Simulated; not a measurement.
# AcBr2 (CdI2 type): response to moved atoms and strain

How does AcBr2 (CdI2 type) push back when it is distorted? Each run changes the relaxed cell in one way. The start comes from a prototype table, not from a measured structure.

Method: DFT PBEsol, scalar-relativistic, plane waves, PAW.

4 further runs of the same task are left out: 4 set aside as unsound or not needed.

### 1 The system as given

It takes space group P-3m1 (No. 164, trigonal). Conventional cell: a = 4.123 Å, b = 4.123 Å, c = 8.807 Å, α = 90.00°, β = 90.00°, γ = 120.00°. Ac (site symmetry -3m) is surrounded by 6 Br at 3.11 Å. Br (site symmetry 3m) has 3 Ac at 3.11 Å as nearest neighbours.

Coordinates:

```cif
data_structure
_symmetry_space_group_name_H-M 'P-3m1'
_symmetry_Int_Tables_number 164
_cell_length_a 4.1233
_cell_length_b 4.1233
_cell_length_c 8.8065
_cell_angle_alpha 90.000
_cell_angle_beta 90.000
_cell_angle_gamma 120.000
_cell_volume 129.67
loop_
_atom_site_label
_atom_site_type_symbol
_atom_site_symmetry_multiplicity
_atom_site_Wyckoff_symbol
_atom_site_fract_x
_atom_site_fract_y
_atom_site_fract_z
_atom_site_occupancy
Ac1 Ac 1 a 0.00000 0.00000 0.00000 1
Br1 Br 2 d 0.33333 0.66667 0.22667 1
```

This cell comes from an earlier session at PBEsol: 43.222 Å³/atom at -0.02 GPa, on a 8×8×4 mesh.

The changes: atom 1 (Ac) moved 0.2 Å along z; strain e6 = +0.01, atoms carried along.

### 2 Atom 1 (Ac) moved 0.2 Å along z

Contents of input.yaml:

```yaml
crystal:
  lattice:
    - [4.1233119561, 0.0, 0.0]
    - [-2.061655978, 3.5708929017, 0.0]
    - [0.0, 0.0, 8.8065342738]
  atoms:
    - { symbol: Ac, position: [0.0, 0.0, 0.0227104095] }
    - { symbol: Br, position: [0.3333333333, 0.6666666667, 0.226670511] }
    - { symbol: Br, position: [0.6666666667, 0.3333333333, 0.773329489] }
basis:
  ecutwfc: 600
  ecutrho_ratio: 5
kpoints:
  mp_grid: { grid: [8, 8, 4] }
hamiltonian:
  xc: pbesol
scf:
  occupations: { method: gaussian, width: 0.05 }
output:
  forces: true
  stress: true
  eigenvalues: true
```

Standard output (excerpt; [...] marks lines left out):

```text
Warning: RAYON_NUM_THREADS=4 ignored (pool sized by the plan → 4); use --threads N
[...]
Pseudopotentials: kind: paw
Pseudopotential: Ac, paw, valence charge 21, recommended cutoff 590 eV (normal), Ac.paw
Pseudopotential: Br, paw, valence charge 7, recommended cutoff 420 eV (normal), Br.paw
Functional definition: PBEsol
[...]
Crystal: 3 atoms, lattice volume = 129.667 Å³
Basis set: ecut = 600 eV, 4325 PW (Γ), exchange–correlation on 80×80×160 points (8 copies of the dense FFT grid, shifted against one another)
Bands: 22, of which v1, the nominal top of the filled ones, is band 18 counted from 1 (17 counted from 0)
Symmetry: 6 space group operations
Space group: P3m1 (ITA 156), of the structure as read, at distance tolerance 5.1e-5 Å
k-points: 35 of 256 (time reversal used)
[...]
SCF iter   1: F=—  HF=-21343.610984 eV  |F-HF|=—  |Δ(HF+E_count)|=         —  Δρ=8.14e-2  dr2=4.54e1  ethr=3.10e-3  ⟨swp⟩=15.5  Hψ=6677  notcnv=0
[...]
SCF iter  14: F=-21336.149534 eV  HF=-21336.149534 eV  |F-HF|=2.21e-9  |Δ(HF+E_count)|=   3.73e-8  Δρ=2.34e-6  dr2=7.20e-9  ethr=2.86e-10  ⟨swp⟩=15.8  Hψ=5570  notcnv=0
[...]
SCF converged after 14 iterations
Free energy (F): -21336.149534 eV
[...]
E sigma→0 (E₀):  -21336.145810 eV
Entropy (-TS):   -0.007449 eV (-2.483 meV/atom)
Fermi energy:    6.119515 eV
[...]
--- Forces (eV/Å), atoms counted from 1 ---
  atom   1  Ac    -0.00000000     0.00000000    -2.09617038
  atom   2  Br     0.00000000    -0.00000000     1.18697004
  atom   3  Br     0.00000000    -0.00000000     0.90922622
[...]
--- Stress (GPa, compression-positive) ---
        0.818328       0.000000       0.000000
       -0.000000       0.818328      -0.000000
        0.000000      -0.000000       0.066252
  P = ⅓ Tr σ = 0.5676 GPa (5.676 kbar)
--- Band table (eV; the first three rows and the last of 35) ---
  k-point 0: bands = ["-69.0196", "-69.0196", "-69.0142", "-69.0068", "-69.0068", "-29.9413", "-11.6518", "-10.1619", "-9.4022", "-9.4022", "-8.5348", "0.1955", "1.2656", "1.2656", "1.8802", "2.7561", "2.7561", "6.1075", "7.4628", "7.5661", "7.5661", "8.3724"]
[...]
```

It took 8.3 s on 4 threads of an x86-64 CPU, shared host; peak memory 0.72 GiB.

This gives: volume 43.222 Å³/atom, pressure 0.57 GPa, a metal on this mesh.

Forces on the atoms, as numbers:

| atom | x (eV/Å) | y (eV/Å) | z (eV/Å) |
| --- | --- | --- | --- |
| Ac1 | 0.000 | 0.000 | -2.096 |
| Br2 | 0.000 | 0.000 | 1.187 |
| Br3 | 0.000 | 0.000 | 0.909 |

### 3 Strain e6 = +0.01, atoms carried along

Changes to input.yaml since step 2:

```diff
@@ -2,7 +2,7 @@
   lattice:
-    - [4.1233119561, 0.0, 0.0]
-    - [-2.061655978, 3.5708929017, 0.0]
+    - [4.1233119561, 0.0206165598, 0.0]
+    - [-2.0438015135, 3.5605846218, 0.0]
     - [0.0, 0.0, 8.8065342738]
   atoms:
-    - { symbol: Ac, position: [0.0, 0.0, 0.0227104095] }
+    - { symbol: Ac, position: [0.0, 0.0, 0.0] }
     - { symbol: Br, position: [0.3333333333, 0.6666666667, 0.226670511] }
```

Standard output (excerpt; [...] marks lines left out):

```text
Warning: RAYON_NUM_THREADS=4 ignored (pool sized by the plan → 4); use --threads N
[...]
[... 4 set-up lines as earlier in the session ...]
[...]
Crystal: 3 atoms, lattice volume = 129.663 Å³
Basis set: ecut = 600 eV, 4329 PW (Γ), exchange–correlation on 80×80×160 points (8 copies of the dense FFT grid, shifted against one another)
Bands: 22, of which v1, the nominal top of the filled ones, is band 18 counted from 1 (17 counted from 0)
Symmetry: 2 space group operations
Space group: P-1 (ITA 2), of the structure as read, at distance tolerance 5.1e-5 Å
k-points: 132 of 256
[...]
SCF iter   1: F=—  HF=-21343.802241 eV  |F-HF|=—  |Δ(HF+E_count)|=         —  Δρ=7.99e-2  dr2=4.35e1  ethr=3.10e-3  ⟨swp⟩=14.8  Hψ=24122  notcnv=0
[...]
SCF iter  10: F=-21336.360120 eV  HF=-21336.360120 eV  |F-HF|=1.81e-8  |Δ(HF+E_count)|=   5.86e-7  Δρ=6.36e-6  dr2=7.13e-8  ethr=2.86e-10  ⟨swp⟩=15.2  Hψ=23275  notcnv=0
[...]
SCF converged after 10 iterations
Free energy (F): -21336.360120 eV
[...]
E sigma→0 (E₀):  -21336.356631 eV
Entropy (-TS):   -0.006977 eV (-2.326 meV/atom)
Fermi energy:    6.146948 eV
[...]
--- Forces (eV/Å), atoms counted from 1 ---
  atom   1  Ac     0.00000000     0.00000000     0.00000000
  atom   2  Br     0.04345394    -0.00081281     0.00596605
  atom   3  Br    -0.04345394     0.00081281    -0.00596605
[...]
--- Stress (GPa, compression-positive) ---
       -0.003145      -0.093442       0.214111
       -0.093442      -0.001584      -0.004016
        0.214111      -0.004016      -0.034659
  P = ⅓ Tr σ = -0.0131 GPa (-0.131 kbar)
--- Band table (eV; the first three rows and the last of 132) ---
[... band rows left out ...]
[...]
```

Wall time 14 s (4 threads of an x86-64 CPU, shared host); peak memory 1 GiB.

This gives: volume 43.221 Å³/atom, pressure -0.01 GPa, metallic.

Forces on the atoms, as numbers:

| atom | x (eV/Å) | y (eV/Å) | z (eV/Å) |
| --- | --- | --- | --- |
| Br2 | 0.043 | -0.001 | 0.006 |
| Br3 | -0.043 | 0.001 | -0.006 |

### 4 Results

| change | change of free energy (meV/atom) | largest force (eV/Å) | largest change of stress (GPa) |
| --- | --- | --- | --- |
| atom 1 (Ac) moved 0.2 Å along z | 70.32 | 2.096 | 0.82 |
| strain e6 = +0.01, atoms carried along | 0.12 | 0.044 | 0.21 |

Moving atom 1 by 0.20 Å meets a restoring force of 2.096 eV/Å along the move, a force constant of about 10.5 eV/Å². Under e6 = +0.01 the matching stress changes by -0.09 GPa (compression positive), while the largest change is +0.21 GPa in component xz. No change lowers the energy by more than 0.5 meV/atom; other distortions weren't tried. Spin–orbit coupling is left out, though the cell holds Ac; in elements this heavy it can shift levels and gaps by tenths of an eV. Spin polarisation wasn't allowed in this run. No dispersion term is included, so distances between weakly bound layers or units are the least certain numbers.
